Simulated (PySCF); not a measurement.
# [IH4]-: a ladder of methods

How much do the numbers for [IH4]- (singlet) hang on the method? All levels run at one geometry, the PBE0 minimum.

Computed with PySCF 2.14.0. Level: several methods, basis I def2-TZVPD with ECP28, H def2-TZVPD, scalar-relativistic core potentials, no spin–orbit coupling, density fitting.

## Step 1: Where the work starts

5 atoms, charge -1, spin multiplicity 1.

Bond lengths: I1–H2 1.912 Å, I1–H3 1.912 Å, I1–H4 1.912 Å, I1–H5 1.912 Å. Angles: H2–I1–H3 180.0°, H2–I1–H4 90.0°, H2–I1–H5 90.0°, H3–I1–H4 90.0°, H3–I1–H5 90.0°, H4–I1–H5 180.0°.

Coordinates in bohr (charge -1 multiplicity 1):
```
I     0.0000    0.0000    0.0000
H     0.0000    3.6123    0.0000
H     0.0000   -3.6123    0.0000
H     3.6123    0.0000    0.0000
H    -3.6123    0.0000    0.0000
```

## Step 2: Fields at the lowest minimum

The plane holds I1 at (0.00, 0.00), H2 at (1.91, 0.00), H3 at (-1.91, 0.00), H4 at (0.00, 1.91), H5 at (0.00, -1.91) Å. Columns run from x = -4.05 to 4.35 Å, rows from y = 4.35 (top) to -4.05 Å, in steps of 0.3 Å. Electrons inside core potentials are absent.

Density (cut at 5 e/Å³):

Ten steps from '0' (0.000 e/Å³) to '9' (5.000 e/Å³), finer at the low end (step k begins (100^(k/10) - 1)/99 of the way up):
```
00000000000000000000000000000
00000000000000000000000000000
00000000000000000000000000000
00000000000000000000000000000
00000000000001100000000000000
00000000000111111000000000000
00000000001123321100000000000
00000000001245542100000000000
00000000001357753100000000000
00000000011356653110000000000
00000000112345543211000000000
00000111122355553221111000000
00001123333567765333321100000
00001245545699996545542100000
00011357655799997556753110000
00011357655799997556753110000
00001245545699996545542100000
00001123333567765333321100000
00000111122355553221111000000
00000000112345543211000000000
00000000011356653110000000000
00000000001357753100000000000
00000000001245542100000000000
00000000001123321100000000000
00000000000111111000000000000
00000000000001100000000000000
00000000000000000000000000000
00000000000000000000000000000
00000000000000000000000000000
```

ELF (0 where the density is under 0.005 e/Å³):

Ten even steps from '0' (0.00) to '9' (1.00):
```
00000000000000000000000000000
00000000000000000000000000000
00000000000067760000000000000
00000000006889988600000000000
00000000058999999850000000000
00000000269999999962000000000
00000000269999999962000000000
00000000149999999941000000000
00000000027999999720000000000
00002210004899998400012200000
00056642001478874100246650000
00689997411345543114799986000
00899999843322223348999998000
06899999974237732479999998600
07999999985272272589999999700
07999999985272272589999999700
06899999974237732479999998600
00899999843322223348999998000
00689997411345543114799986000
00056642001478874100246650000
00002210004899998400012200000
00000000027999999720000000000
00000000149999999941000000000
00000000269999999962000000000
00000000269999999962000000000
00000000058999999850000000000
00000000006889988600000000000
00000000000067760000000000000
00000000000000000000000000000
```

Lowest empty orbital at 3.48 eV (sign arbitrary; one member if degenerate):

Ten even steps from '0' (-0.17 Å^-3/2) to '9' (0.17 Å^-3/2):
```
44444444444444555555555555555
44444444444444555555555555555
44444444444444555555555555555
44333334444444555555566666555
33333333444444555555666666665
33333333444444555555666666666
33333333444444555555666666666
33333333444444555555666666666
33333333444555444555666666666
33333333445555444455666666666
33322333455655443445666776666
33222233456665433345667777666
33222223457876321245677777666
33222212468974520135787777666
32222111369930960036888777766
32222111369930960036888777766
33222212468974520135787777666
33222223457876321245677777666
33222233456665433345667777666
33322333455655443445666776666
33333333445555444455666666666
33333333444555444555666666666
33333333444444555555666666666
33333333444444555555666666666
33333333444444555555666666666
33333333444444555555666666665
44333334444444555555566666555
44444444444444555555555555555
44444444444444555555555555555
```

Values on the line from I1 (at 0) through H2 (at 1.912 Å):

| distance (Å) | density (e/Å³) | ELF | electrostatic potential (V) |
| --- | --- | --- | --- |
| 0.76 | 1.61 | 0.232 | 41.1 |
| 0.96 | 0.82 | 0.396 | 17.8 |
| 1.15 | 0.623 | 0.641 | 7.07 |
| 1.34 | 0.636 | 0.847 | 3.95 |
| 1.53 | 0.845 | 0.976 | 9.65 |
| 1.72 | 1.37 | 0.999 | 42.4 |
| 2.01 | 1.69 | 1 | 116 |
| 2.20 | 0.797 | 1 | 18.8 |
| 2.39 | 0.383 | 0.999 | 2.54 |
| 2.58 | 0.192 | 0.999 | -2.53 |
| 2.77 | 0.101 | 0.999 | -4.33 |
| 2.96 | 0.0557 | 0.997 | -4.94 |

Making the fields took 1.3 s on 2 threads of Arm Neoverse V1, shared host.

## Step 3: PBE0

One driver script runs all steps and calls PySCF; scf.py shows the equivalent input of each level. Each SCF starts from the density of the minimum. The driver also runs the species with one electron less or more at the same geometry; their logs are not shown.

scf.py reads:

```python
from pyscf import gto, scf, dft
mol = gto.M(atom='''
I      0.000000    -0.000000    -0.000000
H      0.000000     1.911540    -0.000000
H     -0.000000    -1.911540     0.000000
H      1.911540    -0.000000     0.000000
H     -1.911540     0.000000    -0.000000''',
    basis={'I': 'def2-TZVPD', 'H': 'def2-TZVPD'},
    ecp={'I': 'def2-TZVPD'},
    charge=-1, spin=0)
mf = dft.RKS(mol, xc='PBE0')
mf.grids.atom_grid = (75, 302)
aux = {'I': 'def2-universal-JKFIT', 'H': 'def2-universal-JKFIT'}
mf = mf.density_fit(auxbasis=aux)
mf.conv_tol = 1e-08
mf.diis_space = 10
mf.max_cycle = 60
mf.verbose = 4
mf.kernel()
```

The run is started by

```
OMP_NUM_THREADS=2 python axn.py task.json out
```

Log:

```text
init E= -299.944909868488
  HOMO = -0.0130136108471754  LUMO = 0.128069659031211  gap/eV = 3.83907
cycle= 1 E= -299.94490986849  delta_E= -1.53e-12  |g|= 4.2e-07  |ddm|= 3.74e-06
  HOMO = -0.0130136774424452  LUMO = 0.128069639148657  gap/eV = 3.83907
Extra cycle  E= -299.944909868489  delta_E= 3.98e-13  |g|= 1.69e-07  |ddm|= 1.66e-06
converged SCF energy = -299.944909868489
```

This level, with the species of one electron less or more, took 2.7 s.

* energy: -299.944910 Eh
* one electron less (charge +0): -299.867964 Eh (doublet, ⟨S²⟩ 0.76)
* Mulliken charge of I1: -0.96 e

## Step 4: HF

Edit scf.py of step 3 so:

```diff
@@ -11,2 +11 @@
-mf = dft.RKS(mol, xc='PBE0')
-mf.grids.atom_grid = (75, 302)
+mf = scf.RHF(mol)
```

Log, shortened:

```text
[... the frontier levels of the middle cycles are left out ...]
init E= -298.721842317569
  HOMO = -0.0642563648279033  LUMO = 0.167795768723794  gap/eV = 6.31446
cycle= 1 E= -298.733255971562  delta_E= -0.0114  |g|= 0.0483  |ddm|= 0.473
  HOMO = -0.0761672945284806  LUMO = 0.166887965429891  gap/eV = 6.61387
cycle= 2 E= -298.734320922514  delta_E= -0.00106  |g|= 0.019  |ddm|= 0.118
  HOMO = -0.0734503436590819  LUMO = 0.167619278894316  gap/eV = 6.55984
cycle= 3 E= -298.734482302312  delta_E= -0.000161  |g|= 0.00844  |ddm|= 0.0456
cycle= 4 E= -298.734519147033  delta_E= -3.68e-05  |g|= 0.00141  |ddm|= 0.0293
cycle= 5 E= -298.734521602428  delta_E= -2.46e-06  |g|= 0.000322  |ddm|= 0.0137
cycle= 6 E= -298.734521772176  delta_E= -1.7e-07  |g|= 7.87e-05  |ddm|= 0.00489
cycle= 7 E= -298.73452178655  delta_E= -1.44e-08  |g|= 1.17e-05  |ddm|= 0.00187
cycle= 8 E= -298.734521786796  delta_E= -2.46e-10  |g|= 1.57e-06  |ddm|= 0.000195
  HOMO = -0.0741667307353229  LUMO = 0.16786162838746  gap/eV = 6.58593
Extra cycle  E= -298.734521786801  delta_E= -5.12e-12  |g|= 5.99e-07  |ddm|= 1.14e-05
converged SCF energy = -298.734521786801
```

This level, with the species of one electron less or more, took 0.6 s.

| Item | Value |
| --- | --- |
| energy | -298.734522 Eh |
| one electron less (charge +0) | -298.687648 Eh (doublet, ⟨S²⟩ 0.83) |
| Mulliken charge of I1 | -0.72 e |

## Step 5: MP2

Edit scf.py of step 4 so:

```diff
@@ -18,0 +19,2 @@
+from pyscf.mp import dfmp2
+dfmp2.DFMP2(mf, frozen=4).kernel()  # the driver gives MP2 a fitting basis of its own (RI)
```

The SCF cycles repeat those of step 4.

This level, with the species of one electron less or more, took 0.8 s.

- energy: -299.329517 Eh
- one electron less (charge +0): -299.246630 Eh (doublet, ⟨S²⟩ 0.83)
- MP2 correlation in its own fitting basis (same spin, opposite spin): -0.59499 Eh (-0.19471, -0.40028)

## Step 6: PBE

Edit scf.py of step 5 so:

```diff
@@ -11 +11,2 @@
-mf = scf.RHF(mol)
+mf = dft.RKS(mol, xc='PBE')
+mf.grids.atom_grid = (75, 302)
@@ -19,2 +19,0 @@
-from pyscf.mp import dfmp2
-dfmp2.DFMP2(mf, frozen=4).kernel()  # the driver gives MP2 a fitting basis of its own (RI)
```

Log:

```text
init E= -299.932022987955
  HOMO = 0.0143100385641066  LUMO = 0.114618654400874  gap/eV = 2.72954
cycle= 1 E= -299.933648955506  delta_E= -0.00163  |g|= 0.0128  |ddm|= 0.273
  HOMO = 0.0138097892342888  LUMO = 0.114086627654008  gap/eV = 2.72867
cycle= 2 E= -299.933640250315  delta_E= 8.71e-06  |g|= 0.011  |ddm|= 0.0396
  HOMO = 0.0131555210571559  LUMO = 0.113660520083239  gap/eV = 2.73488
cycle= 3 E= -299.933681315486  delta_E= -4.11e-05  |g|= 0.00526  |ddm|= 0.0279
  HOMO = 0.0133972666166429  LUMO = 0.113787338568469  gap/eV = 2.73175
cycle= 4 E= -299.933687141205  delta_E= -5.83e-06  |g|= 0.000309  |ddm|= 0.00842
  HOMO = 0.0134109454560924  LUMO = 0.113794555744832  gap/eV = 2.73158
cycle= 5 E= -299.93368718435  delta_E= -4.31e-08  |g|= 1.99e-05  |ddm|= 0.000631
  HOMO = 0.0134070040027447  LUMO = 0.113792211685673  gap/eV = 2.73162
cycle= 6 E= -299.933687184465  delta_E= -1.16e-10  |g|= 2.28e-06  |ddm|= 7.13e-05
  HOMO = 0.0134076395640594  LUMO = 0.113792474426406  gap/eV = 2.73161
Extra cycle  E= -299.933687184467  delta_E= -1.88e-12  |g|= 1.04e-06  |ddm|= 1.64e-05
converged SCF energy = -299.933687184467
```

This level, with the species of one electron less or more, took 3.7 s on 2 threads of Arm Neoverse V1, shared host.

* energy: -299.933687 Eh
* one electron less (charge +0): -299.855631 Eh (doublet, ⟨S²⟩ 0.76)
* Mulliken charge of I1: -1.09 e

## Step 7: B3LYP

Edit scf.py of step 6 so:

```diff
@@ -11 +11 @@
-mf = dft.RKS(mol, xc='PBE')
+mf = dft.RKS(mol, xc='B3LYP')
```

Log:

```text
init E= -300.04908677349
  HOMO = -0.0112829818293863  LUMO = 0.122056252079557  gap/eV = 3.62835
cycle= 1 E= -300.050220235689  delta_E= -0.00113  |g|= 0.0102  |ddm|= 0.227
  HOMO = -0.0120220663763444  LUMO = 0.121292828277861  gap/eV = 3.62768
cycle= 2 E= -300.050223382296  delta_E= -3.15e-06  |g|= 0.0119  |ddm|= 0.0415
  HOMO = -0.0115685034065915  LUMO = 0.121518876846333  gap/eV = 3.62149
cycle= 3 E= -300.050266626226  delta_E= -4.32e-05  |g|= 0.00128  |ddm|= 0.0209
  HOMO = -0.0117656520913867  LUMO = 0.121440547224672  gap/eV = 3.62473
cycle= 4 E= -300.050266884034  delta_E= -2.58e-07  |g|= 0.000108  |ddm|= 0.00248
  HOMO = -0.0117914785315989  LUMO = 0.121426345489158  gap/eV = 3.62504
cycle= 5 E= -300.050266889195  delta_E= -5.16e-09  |g|= 1.73e-05  |ddm|= 0.000316
  HOMO = -0.0117844687482451  LUMO = 0.121428945918955  gap/eV = 3.62492
Extra cycle  E= -300.05026688922  delta_E= -2.5e-11  |g|= 2.04e-05  |ddm|= 0.000131
converged SCF energy = -300.05026688922
```

This level, with the species of one electron less or more, took 3.2 s.

| Item | Value |
| --- | --- |
| energy | -300.050267 Eh |
| one electron less (charge +0) | -299.968110 Eh (doublet, ⟨S²⟩ 0.76) |
| Mulliken charge of I1 | -0.93 e |

## Step 8: r2SCAN

Edit scf.py of step 7 so:

```diff
@@ -11,2 +11,2 @@
-mf = dft.RKS(mol, xc='B3LYP')
-mf.grids.atom_grid = (75, 302)
+mf = dft.RKS(mol, xc='R2SCAN')
+mf.grids.atom_grid = (90, 434)
```

Log:

```text
init E= -300.05413750841
  HOMO = 0.00882597895975401  LUMO = 0.130307130359385  gap/eV = 3.30567
cycle= 1 E= -300.055204241695  delta_E= -0.00107  |g|= 0.0118  |ddm|= 0.335
  HOMO = 0.0110587801063584  LUMO = 0.132236575415472  gap/eV = 3.29742
cycle= 2 E= -300.055185905465  delta_E= 1.83e-05  |g|= 0.0147  |ddm|= 0.0408
  HOMO = 0.0102022212356303  LUMO = 0.131492141371352  gap/eV = 3.30047
cycle= 3 E= -300.055236229385  delta_E= -5.03e-05  |g|= 0.000641  |ddm|= 0.0246
  HOMO = 0.0101149705773933  LUMO = 0.131471308878042  gap/eV = 3.30227
cycle= 4 E= -300.055236379897  delta_E= -1.51e-07  |g|= 0.000187  |ddm|= 0.00366
  HOMO = 0.0101348425562282  LUMO = 0.13148610450562  gap/eV = 3.30214
cycle= 5 E= -300.055236395174  delta_E= -1.53e-08  |g|= 1.15e-05  |ddm|= 0.00057
  HOMO = 0.0101389552532769  LUMO = 0.131490341617243  gap/eV = 3.30214
cycle= 6 E= -300.055236395234  delta_E= -6.01e-11  |g|= 2.83e-06  |ddm|= 0.000107
  HOMO = 0.0101380315954263  LUMO = 0.131489806921015  gap/eV = 3.30215
Extra cycle  E= -300.055236395237  delta_E= -2.9e-12  |g|= 3.97e-06  |ddm|= 3.18e-05
converged SCF energy = -300.055236395237
```

This level, with the species of one electron less or more, took 12 s.

* energy: -300.055236 Eh
* one electron less (charge +0): -299.978904 Eh (doublet, ⟨S²⟩ 0.76)
* Mulliken charge of I1: -0.89 e

## Step 9: TPSSh

Edit scf.py of step 8 so:

```diff
@@ -11 +11 @@
-mf = dft.RKS(mol, xc='R2SCAN')
+mf = dft.RKS(mol, xc='TPSSH')
```

Log:

```text
init E= -299.860225322956
  HOMO = -0.00159819525704918  LUMO = 0.122581191201026  gap/eV = 3.37909
cycle= 1 E= -299.860856220782  delta_E= -0.000631  |g|= 0.025  |ddm|= 0.266
  HOMO = 0.00158871168199148  LUMO = 0.123793110895083  gap/eV = 3.32535
cycle= 2 E= -299.860836711269  delta_E= 1.95e-05  |g|= 0.0256  |ddm|= 0.0814
  HOMO = 0.00218812437903093  LUMO = 0.124138601965164  gap/eV = 3.31844
cycle= 3 E= -299.860970022036  delta_E= -0.000133  |g|= 0.00231  |ddm|= 0.0402
  HOMO = 0.0016083664714488  LUMO = 0.12388503027488  gap/eV = 3.32732
cycle= 4 E= -299.8609720883  delta_E= -2.07e-06  |g|= 0.000306  |ddm|= 0.0101
  HOMO = 0.0016649823999817  LUMO = 0.123909070436399  gap/eV = 3.32643
cycle= 5 E= -299.860972127429  delta_E= -3.91e-08  |g|= 3.21e-05  |ddm|= 0.000958
  HOMO = 0.0016740143067473  LUMO = 0.123912467728419  gap/eV = 3.32628
cycle= 6 E= -299.860972127835  delta_E= -4.06e-10  |g|= 4.69e-06  |ddm|= 0.000149
  HOMO = 0.00167380217187052  LUMO = 0.123912393855044  gap/eV = 3.32628
Extra cycle  E= -299.860972127835  delta_E= -6.25e-13  |g|= 5.16e-06  |ddm|= 1.74e-05
converged SCF energy = -299.860972127835
```

This level, with the species of one electron less or more, took 11 s.

- energy: -299.860972 Eh
- one electron less (charge +0): -299.784383 Eh (doublet, ⟨S²⟩ 0.76)
- Mulliken charge of I1: -0.82 e

## Step 10: PBEsol

Edit scf.py of step 9 so:

```diff
@@ -11,2 +11,2 @@
-mf = dft.RKS(mol, xc='TPSSH')
-mf.grids.atom_grid = (90, 434)
+mf = dft.RKS(mol, xc='PBEsol')
+mf.grids.atom_grid = (75, 302)
```

Log:

```text
init E= -299.618045249471
  HOMO = 0.0182439473441702  LUMO = 0.116476421622473  gap/eV = 2.67304
cycle= 1 E= -299.620297479206  delta_E= -0.00225  |g|= 0.0379  |ddm|= 0.267
  HOMO = 0.0143576446023932  LUMO = 0.115297430602584  gap/eV = 2.74671
cycle= 2 E= -299.620364303424  delta_E= -6.68e-05  |g|= 0.0254  |ddm|= 0.13
  HOMO = 0.0140114012222652  LUMO = 0.114764076533628  gap/eV = 2.74162
cycle= 3 E= -299.620578878169  delta_E= -0.000215  |g|= 0.0162  |ddm|= 0.0651
  HOMO = 0.0148580919171772  LUMO = 0.11525086242841  gap/eV = 2.73183
cycle= 4 E= -299.620641595502  delta_E= -6.27e-05  |g|= 0.000308  |ddm|= 0.0276
  HOMO = 0.0148790056303225  LUMO = 0.115266497211613  gap/eV = 2.73168
cycle= 5 E= -299.620641634615  delta_E= -3.91e-08  |g|= 1.99e-05  |ddm|= 0.000582
  HOMO = 0.01487419406741  LUMO = 0.115265015503767  gap/eV = 2.73177
cycle= 6 E= -299.620641634734  delta_E= -1.19e-10  |g|= 2.59e-06  |ddm|= 0.000127
  HOMO = 0.0148754858974582  LUMO = 0.115265718496398  gap/eV = 2.73176
Extra cycle  E= -299.620641634736  delta_E= -2.16e-12  |g|= 2.45e-06  |ddm|= 2.62e-05
converged SCF energy = -299.620641634736
```

This level, with the species of one electron less or more, took 3.4 s on 2 threads of Arm Neoverse V1, shared host.

```
energy                        : -299.620642 Eh
one electron less (charge +0) : -299.544704 Eh (doublet, ⟨S²⟩ 0.75)
Mulliken charge of I1         : -1.07 e
```

## Step 11: LDA

Edit scf.py of step 10 so:

```diff
@@ -11 +11 @@
-mf = dft.RKS(mol, xc='PBEsol')
+mf = dft.RKS(mol, xc='LDA,VWN')
```

Log:

```text
init E= -299.496227208502
  HOMO = 0.0156623863152969  LUMO = 0.112990237739667  gap/eV = 2.64843
cycle= 1 E= -299.500980827596  delta_E= -0.00475  |g|= 0.0616  |ddm|= 0.518
  HOMO = 0.00689892111076951  LUMO = 0.109748675480211  gap/eV = 2.79868
cycle= 2 E= -299.501325678704  delta_E= -0.000345  |g|= 0.0357  |ddm|= 0.249
  HOMO = 0.00779372756557084  LUMO = 0.109582656060694  gap/eV = 2.76982
cycle= 3 E= -299.501717781775  delta_E= -0.000392  |g|= 0.0236  |ddm|= 0.0959
  HOMO = 0.00892181723587182  LUMO = 0.110308459537089  gap/eV = 2.75887
cycle= 4 E= -299.501860698316  delta_E= -0.000143  |g|= 0.000428  |ddm|= 0.0406
  HOMO = 0.00892004017315973  LUMO = 0.11031660948819  gap/eV = 2.75914
cycle= 5 E= -299.5018607658  delta_E= -6.75e-08  |g|= 2.9e-05  |ddm|= 0.000967
  HOMO = 0.00892254200951736  LUMO = 0.110319263708095  gap/eV = 2.75915
cycle= 6 E= -299.501860766072  delta_E= -2.72e-10  |g|= 3.55e-06  |ddm|= 5.25e-05
  HOMO = 0.00892125643758401  LUMO = 0.110318800695038  gap/eV = 2.75917
Extra cycle  E= -299.501860766069  delta_E= 2.44e-12  |g|= 4.25e-06  |ddm|= 3.94e-05
converged SCF energy = -299.501860766069
```

This level, with the species of one electron less or more, took 2.3 s.

| Property | Result |
| --- | --- |
| energy | -299.501861 Eh |
| one electron less (charge +0) | -299.419496 Eh (doublet, ⟨S²⟩ 0.75) |
| Mulliken charge of I1 | -1.16 e |

## Step 12: All levels side by side

| level | vertical ionisation energy (eV) | −ε(HOMO) (eV) | gap (eV) | wall time |
| --- | --- | --- | --- | --- |
| PBE0 | 2.09 | 0.35 | 3.84 | 2.7 s |
| HF | 1.28 | 2.02 | 6.59 | 0.6 s |
| MP2 | 2.26 | – | – | 0.8 s |
| PBE | 2.12 | -0.36 | 2.73 | 3.7 s |
| B3LYP | 2.24 | 0.32 | 3.62 | 3.2 s |
| r2SCAN | 2.08 | -0.28 | 3.30 | 12 s |
| TPSSh | 2.08 | -0.05 | 3.33 | 11 s |
| PBEsol | 2.07 | -0.40 | 2.73 | 3.4 s |
| LDA | 2.24 | -0.24 | 2.76 | 2.3 s |

Times are for 2 threads of Arm Neoverse V1, shared host; PBE0 starts from its own converged density, so its time is not comparable. A dash stands where a species or a free atom was not run at that level, or the quantity is not defined.

## Step 13: Results

```
                         quantity                       value
vertical ionisation energy, range  1.28 (HF) to 2.26 (MP2) eV
                       gap, range  2.73 (PBE) to 6.59 (HF) eV
```

The vertical ionisation energy spreads over 0.98 eV, from HF to MP2; without a CCSD(T) value for it there is no yardstick here.  Spin–orbit coupling is left out.
